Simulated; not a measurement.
# Ti2Al3Ni: further runs on a relaxed guess, part 2 of 4

Aim: for this structure of Ti2Al3Ni, fit an equation of state.

DFT PBE, scalar-relativistic, plane waves, PAW. Earlier steps stand in the parts before.

## (3) A further run, with the input changed

Contents of input.yaml:

```yaml
crystal:
  lattice:
    - [2.8148301243, 0.0, 0.0]
    - [0.0, 2.8148301243, 0.0]
    - [0.0, 0.0, 10.8936519721]
  atoms:
    - { symbol: Ti, position: [0.0, 0.0, 0.6833651195] }
    - { symbol: Ti, position: [0.0, 0.0, 0.3166348805] }
    - { symbol: Al, position: [0.5, 0.5, 0.8646895348] }
    - { symbol: Al, position: [0.5, 0.5, 0.1353104652] }
    - { symbol: Al, position: [0.5, 0.5, 0.5] }
    - { symbol: Ni, position: [0.0, 0.0, 0.0] }
basis:
  ecutwfc: 420
kpoints:
  mp_grid: { grid: [14, 14, 4] }
hamiltonian:
  xc: pbe
scf:
  occupations: { method: gaussian, width: 0.1 }
  max_iter: 5
output:
  forces: true
  eigenvalues: true
  stress: true
```

Command:

```bash
> dft run input.yaml --threads 1 --pin off --max-ram 2560MiB --backend cpu --events-out ev --progress --plain --runs-dir out
```

Output:

```text
Warning: RAYON_NUM_THREADS=1 ignored (pool sized by the plan → 1); use --threads N
Engine: dft, x86_64-unknown-linux-gnu
Pseudopotentials: kind: paw
Pseudopotential: Ti, paw, valence charge 12, recommended cutoff 420 eV (normal), Ti.paw
Pseudopotential: Al, paw, valence charge 3, recommended cutoff 420 eV (normal), Al.paw
Pseudopotential: Ni, paw, valence charge 18, recommended cutoff 420 eV (normal), Ni.paw
Functional definition: PBE
  parameter kappa = 0.804
  parameter beta = 0.06672455060314922
  exchange = pbe_x(kappa = kappa, mu = beta*pi^2/3)
  correlation = pbe_c(beta = beta)
Crystal: 6 atoms, lattice volume = 86.313 Å³
Basis set: ecut = 420 eV, 1705 PW (Γ), exchange–correlation on 40×40×150 points (8 copies of the dense FFT grid, shifted against one another)
Bands: 32, of which v1, the nominal top of the filled ones, is band 26 counted from 1 (25 counted from 0)
Symmetry: 16 space group operations
Space group: P4/mmm (ITA 123), of the structure as read, at distance tolerance 4.4e-5 Å
k-points: 108 of 784
Non-local potential: Ti, projectors of the file, l = 0: 3, l = 1: 2, l = 2: 3, l = 3: 1
Non-local potential: Al, projectors of the file, l = 0: 2, l = 1: 2, l = 2: 1
Non-local potential: Ni, projectors of the file, l = 0: 3, l = 1: 2, l = 2: 3, l = 3: 1
PAW form: soft (Blöchl's): semilocal exchange-correlation on the pseudo side does not see the compensation charge
PAW one-centre angular grid: Ti, 590 points (default); XC on 64 Gauss nodes
PAW one-centre angular grid: Al, 110 points (default); XC on 64 Gauss nodes
PAW one-centre angular grid: Ni, 590 points (default); XC on 64 Gauss nodes
Initial density: superposition of atomic densities (neutral atoms: chi_scale 0, normalization atom), corrected by the library's trained network
Initial wavefunctions: pseudopotential atomic-orbital guess
Functional: x = pbe(κ = 0.804, μ = 0.2195149727645171), c = pbe(β = 0.06672455060314922)
SCF iter   1: F=—  HF=-12454.565271 eV  |F-HF|=—  |Δ(HF+E_count)|=         —  Δρ=9.90e-3  dr2=3.67e-1  ethr=1.77e-3  ⟨swp⟩=6.5  Hψ=14488  notcnv=0
preconditioner: auto → Kerker (q_TF=auto, 2.499 Å⁻¹)  [metal: Δε(μ)=0.007 eV  Ē_g=4.487 eV  σ=0.100 eV  W_gap=0.04  n_scr=20 (ndim 8)  ℏωp=20.8 eV  f_vac=0.000  D(μ)=3.04/eV (n_scr^D=28)]
SCF iter   2: F=—  HF=-12454.555016 eV  |F-HF|=—  |Δ(HF+E_count)|=   1.03e-2  Δρ=4.78e-3  dr2=1.25e-1  ethr=7.20e-4  ⟨swp⟩=1.0  Hψ=4324  notcnv=0  defer=1
SCF iter   3: F=—  HF=-12454.549592 eV  |F-HF|=—  |Δ(HF+E_count)|=   5.42e-3  Δρ=7.27e-4  dr2=5.97e-3  ethr=2.45e-4  ⟨swp⟩=5.2  Hψ=19648  notcnv=0
SCF iter   4: F=—  HF=-12454.549207 eV  |F-HF|=—  |Δ(HF+E_count)|=   3.85e-4  Δρ=2.18e-4  dr2=2.31e-4  ethr=1.17e-5  ⟨swp⟩=3.8  Hψ=18319  notcnv=0
SCF iter   5: F=—  HF=-12454.549313 eV  |F-HF|=—  |Δ(HF+E_count)|=   1.05e-4  Δρ=2.03e-4  dr2=2.72e-5  ethr=4.53e-7  ⟨swp⟩=3.2  Hψ=16100  notcnv=0
Error: did not converge after 5 iterations: dr2 = 2.72e-5 (threshold 1.00e-7), under the density mixer `msr1`, which `scf.mixing.algorithm: auto` chose by the deck's other keys (type `scf.mixing.algorithm: msr1` to keep it); raise `scf.max_iter`, which need not help a stalled SCF, or adjust the mixing (`scf.mixing`) or, under a smearing, its width (`scf.occupations.width`, in either direction: another width is another result); this SCF holds its density and magnetisation to the symmetry operations that it keeps, and cannot end on a state that breaks one of them: if the state sought breaks one, re-run with `crystal.symmetry.detect: false`, without `crystal.symmetry.time_reversal: true`, on a non-collinear deck whose state breaks time reversal, with `crystal.symmetry.time_reversal: false` beside it (there exact exchange or a DFT+U term alone can polarise the run; a magnetic state wants starting moments), where the deck allows it (that run may end on another state, and need not converge either); this run sums exchange and correlation on more points than the dense box has (`basis.xc_grid`), where a deck that converges on the dense box may not converge: try another level (where the key is left out runs that use forces, runs that use the stress, dielectric runs by a finite field, finite-displacement phonons, runs of phonons.displacement_patterns under a GGA or a meta-GGA, phonons by method: dfpt, dielectric runs by the response, runs on support functions, runs on PAW files under a meta-GGA or a hybrid on one, runs at kind: all_electron or under a hybrid on a GGA, runs under a text's formulas of a gradient, and runs on PAW files that evaluate rPW86 or Becke's exchange or LYP's correlation can take a finer level, which can go by the root key accuracy; a number is taken as typed), or, where it is served, `1`, the dense box, on which forces and the stress change with where the atoms sit on the grid; a lower level also moves a field's Born charges, by the response (dielectric, § Limitations, in the input reference) or by a finite field; under a meta-GGA, try another mixer (`scf.mixing.algorithm: anderson` or `broyden`); mind that the stability of the state on which such a run converges can go unchecked at the default of `scf.lower_state_search`; see `basis.xc_grid`, Limitations — the other mixer that `auto` picks from is left to try (`scf.mixing.algorithm: broyden`); it can need more iterations, either can converge an SCF that the other leaves open, and the two can end on different states; the input reference at `scf.mixing.algorithm` says more, and from which start to try it
```

Run time: 30 s. Hardware: 1 thread of Intel Xeon at 2.50GHz (Skylake/Cascade Lake), shared host; peak memory 0.5 GiB.

Convergence of the two runs. The quantity is the density residual dr2, in eV.

| cycle | this run | step 2 |
| --- | --- | --- |
| 1 | 0.367 | 0.356 |
| 2 | 0.125 | 0.121 |
| 3 | 0.00597 | 0.0059 |
| 4 | 2.3e-4 | 2.1e-4 |
| 5 | 2.7e-5 | 2.0e-5 |
| 6 | - | 1.5e-5 |
| 7 | - | 6.3e-7 |
| 8 | - | 3.7e-8 |

## (4) What went wrong

The SCF did not converge in 5 cycles. The density residual dr2 fell from 0.367 to 2.7e-5 eV (threshold 1.0e-7) and was still falling. Nothing that it prints is a result.

In the input, scf.max_iter is 5. The cap on SCF cycles is too low for this system: the loop was cut off before the input and output densities agreed.

Remedy: delete scf.max_iter (the default then holds).

## (5) Point at V/V0 = 1.03

Contents of input.yaml:

```yaml
crystal:
  lattice:
    - [2.8705828286, 0.0, 0.0]
    - [0.0, 2.8705828286, 0.0]
    - [0.0, 0.0, 11.1225201698]
  atoms:
    - { symbol: Ti, position: [0.0, 0.0, 0.683949345] }
    - { symbol: Ti, position: [0.0, 0.0, 0.316050655] }
    - { symbol: Al, position: [0.5, 0.5, 0.8653378495] }
    - { symbol: Al, position: [0.5, 0.5, 0.1346621505] }
    - { symbol: Al, position: [0.5, 0.5, 0.5] }
    - { symbol: Ni, position: [0.0, 0.0, 0.0] }
basis:
  ecutwfc: 420
kpoints:
  mp_grid: { grid: [14, 14, 4] }
hamiltonian:
  xc: pbe
scf:
  occupations: { method: gaussian, width: 0.1 }
output:
  forces: true
  stress: true
  eigenvalues: true
  write_density: true
  write_potential: true
  elf: true
  volumetric_format: npy
relax:
  adjacent_minimum: "off"
  f_tol: 0.01
  max_steps: 30
  cell: { stress_tol: 0.1, fix: [volume] }
```

Command:

```bash
> dft run input.yaml --threads 1 --pin off --max-ram 2560MiB --backend cpu --events-out ev --progress --plain --runs-dir out
```

Output:

```text
[... 72 lines left out ...]
SCF 4 converged in 6 iterations: F = -12454.553111 eV  dr2 = 5.33e-12
relax step   4: F+E_penalty+E_count = -12454.55311076 eV  Δ(F+E_penalty+E_count) = +1.005e-7 eV  max|allowed force component| = 1.077e-3 eV/Å  Δτ_max = 0.0000 Å  P = -3.440 GPa  Ω = 91.652 Å³  fix = [volume]  reactions: volume -3.440 GPa  stress off target by 1.56e-2 GPa on what of the cell is left free  SCF on the basis re-selected at this cell (its energy is not comparable with the rows above)  (6 SCF iters)
basis re-selected at this cell: Δ(F+E_penalty+E_count) = +1.005e-7 eV, ΔP = +0.000 GPa vs the last step (what re-selecting the basis moved, of the pressure what is left beyond the Pulay correction that the steps carried, after the strain that the cell walked since its last selection, with what the two solves' SCF thresholds leave and, on support functions, any second-order correction that the steps lacked; it is no measure of the basis error at this ecutwfc). This SCF's stress stands 1.56e-2 GPa from its target on what of the cell is left free (relax.cell.stress_tol is 1.00e-1 GPa) and its largest allowed force component is 1.08e-3 eV/Å (relax.f_tol is 1.00e-2 eV/Å): within both
SCF converged after 6 iterations
Free energy (F): -12454.553111 eV
Harris-Foulkes:  -12454.553111 eV  (|F-HF|=1.09e-11)
Internal energy: -12454.536459 eV  (E = F + TS)
E sigma→0 (E₀):  -12454.544785 eV
Entropy (-TS):   -0.016652 eV (-2.775 meV/atom)
Fermi energy:    11.360069 eV
--- Per-component energies (eV) ---
  E_band       = -708.340065
  E_kinetic    = 900.112496
  E_local      = -7911.712326  (includes V_loc(G=0)·N_el)
  E_nonlocal   = 685.754739
  E_hartree    = 3472.367318
  E_xc         = -400.266640
  E_vxc        = -441.870204  (∫ρ·V_xc dr)
  E_paw        = -5131.181201  (= ΣΔE_a)
  E_vpaw       = -885.360137  (= ΣTr[D̂ρ^β])
  E_aug_tail   = 0.000715  (compensation charges beyond the density's cutoff)
  E_ewald      = -4069.611562
  E_smearing   = -0.016652  (= −TS)
  E_closure    = 0.000000  (closes the sum)
  Σ components = -12454.553111   (vs F -12454.553111, Δ=0.00e0)
--- Forces (eV/Å), atoms counted from 1 ---
  atom   1  Ti     0.00000000     0.00000000    -0.00021906
  atom   2  Ti    -0.00000000    -0.00000000     0.00021906
  atom   3  Al    -0.00000000    -0.00000000     0.00107664
  atom   4  Al     0.00000000     0.00000000    -0.00107664
  atom   5  Al     0.00000000    -0.00000000     0.00000000
  atom   6  Ni     0.00000000    -0.00000000     0.00000000
  max |Σ_I F_I| component: 2.17e-19 eV/Å
--- Stress (GPa, compression-positive) ---
       -3.432544      -0.000000      -0.000000
       -0.000000      -3.432544       0.000000
       -0.000000       0.000000      -3.455980
  P = ⅓ Tr σ = -3.4404 GPa (-34.404 kbar)
--- Band table (eV; the first three rows and the last of 108) ---
  k-point 0: bands = ["-91.8713", "-52.3083", "-52.2579", "-52.2579", "-45.3206", "-45.3204", "-21.7353", "-21.7280", "-21.3111", "-21.3111", "-21.3108", "-21.3108", "1.3501", "3.0740", "3.4369", "6.6154", "7.2934", "8.5009", "9.0065", "9.5725", "9.5725", "10.0197", "10.6002", "10.6766", "11.1692", "11.5829", "12.9153", "13.0979", "13.0979", "13.2940", "13.2940", "14.4827"]
  k-point 1: bands = ["-91.8713", "-52.3083", "-52.2579", "-52.2579", "-45.3206", "-45.3204", "-21.7353", "-21.7280", "-21.3111", "-21.3111", "-21.3108", "-21.3108", "1.3658", "2.8433", "3.7650", "6.1245", "7.7988", "8.5010", "8.9910", "9.5725", "9.5725", "10.0197", "10.5971", "10.6798", "10.8895", "11.7354", "12.8817", "13.1077", "13.1077", "13.2827", "13.2827", "14.4826"]
  k-point 2: bands = ["-91.8713", "-52.3083", "-52.2579", "-52.2579", "-45.3206", "-45.3204", "-21.7353", "-21.7280", "-21.3111", "-21.3111", "-21.3108", "-21.3108", "1.3824", "2.7103", "4.0250", "5.7744", "8.1656", "8.5010", "8.9613", "9.5724", "9.5724", "10.0197", "10.5942", "10.6549", "10.6828", "11.8249", "12.8494", "13.1190", "13.1190", "13.2701", "13.2701", "14.4826"]
  k-point 107: bands = ["-91.8684", "-52.3043", "-52.2793", "-52.2793", "-45.2262", "-45.2260", "-21.6630", "-21.6630", "-21.6624", "-21.6624", "-21.6373", "-21.6327", "6.8005", "8.0099", "8.0099", "8.3526", "8.7855", "9.1495", "9.1848", "9.1848", "9.5862", "9.5862", "10.4995", "11.1982", "11.6120", "11.6120", "11.9116", "11.9116", "12.3040", "13.1655", "13.8079", "14.0217"]
--- Relaxed structure (3 steps of the walk, 3 accepted, 1 SCFs on fresh bases) ---
  F+E_penalty+E_count = -12454.55311076 eV   max|allowed force component| = 1.077e-3 eV/Å   (the final SCF, on the basis selected at the relaxed cell)
  cell:  # Å, volume = 91.6523 Å³
    - [2.869671170975295, 1.9159439735892668e-34, 9.98206810240008e-34]
    - [1.9159439735892668e-34, 2.869671170975295, 5.000613771067986e-34]
    - [3.8677077246856524e-33, 1.937565673978801e-33, 11.129588255568015]
  atoms:
    - { symbol: Ti, position: [3.989044381065581e-34, -7.058632050152728e-35, 0.6845438744589388] }
    - { symbol: Ti, position: [1.9762859350814372e-34, -8.73593075513952e-35, 0.31545612554106134] }
    - { symbol: Al, position: [0.49999999999999994, 0.49999999999999994, 0.8659926223846679] }
    - { symbol: Al, position: [0.49999999999999994, 0.49999999999999994, 0.13400737761533232] }
    - { symbol: Al, position: [0.49999999999999994, 0.49999999999999994, 0.5] }
    - { symbol: Ni, position: [5.8904197099217e-34, 3.555523817341783e-35, 6.498540234489558e-21] }
```

Wall time 2.9 min (1 thread of Intel Xeon at 2.50GHz (Skylake/Cascade Lake), shared host); peak memory 0.58 GiB.

Density in a lattice plane of the grid's cell (edges 2.87 and 11.13 Å, at 0.000 of the third edge), which holds Ti and Ni.

Ten even steps from ' ' (0.12 e/Å³) to '@' (60.75 e/Å³):
```
..          
            
            
            
            
..          
..          
            
            
            
            
            
..          
..          
            
            
            
            
..          
@@..      ..
```
Columns run along the first of these edges and rows up along the second, over one cell in 6 and 20 even steps from the bottom left corner. Atoms in the plane (fractional): Ti at (0.00, 0.68), Ti at (0.00, 0.32), Ni at (0.00, 0.00).

ELF in the same plane.

Ten even steps from ' ' (0.08) to '@' (0.73):
```
--::::==::::
..::++##++::
==++##%%##++
  ..++%%++..
**--..**..--
  %%::--::%%
++%%..--..%%
..  --##--  
..--##%%##--
==++%%@@%%++
..--##%%##--
..  --##--  
++%%..--..%%
  %%::--::%%
**--..**..--
  ..++%%++..
==++##%%##++
..::++##++::
--::::==::::
@@==..--..==
```
Columns run along the first of these edges and rows up along the second, over one cell in 6 and 20 even steps from the bottom left corner. Atoms in the plane (fractional): Ti at (0.00, 0.68), Ti at (0.00, 0.32), Ni at (0.00, 0.00).

Both are smooth fields of the valence electrons: close to the nuclei they are not physical.

The highest ELF values outside the cores: 0.77 beside Al, off the lines to its neighbours, 1.1 Å from Al; 0.69 on the Al–Al line, 1.4 Å from Al.

(Part 2 of 4 ends here.)
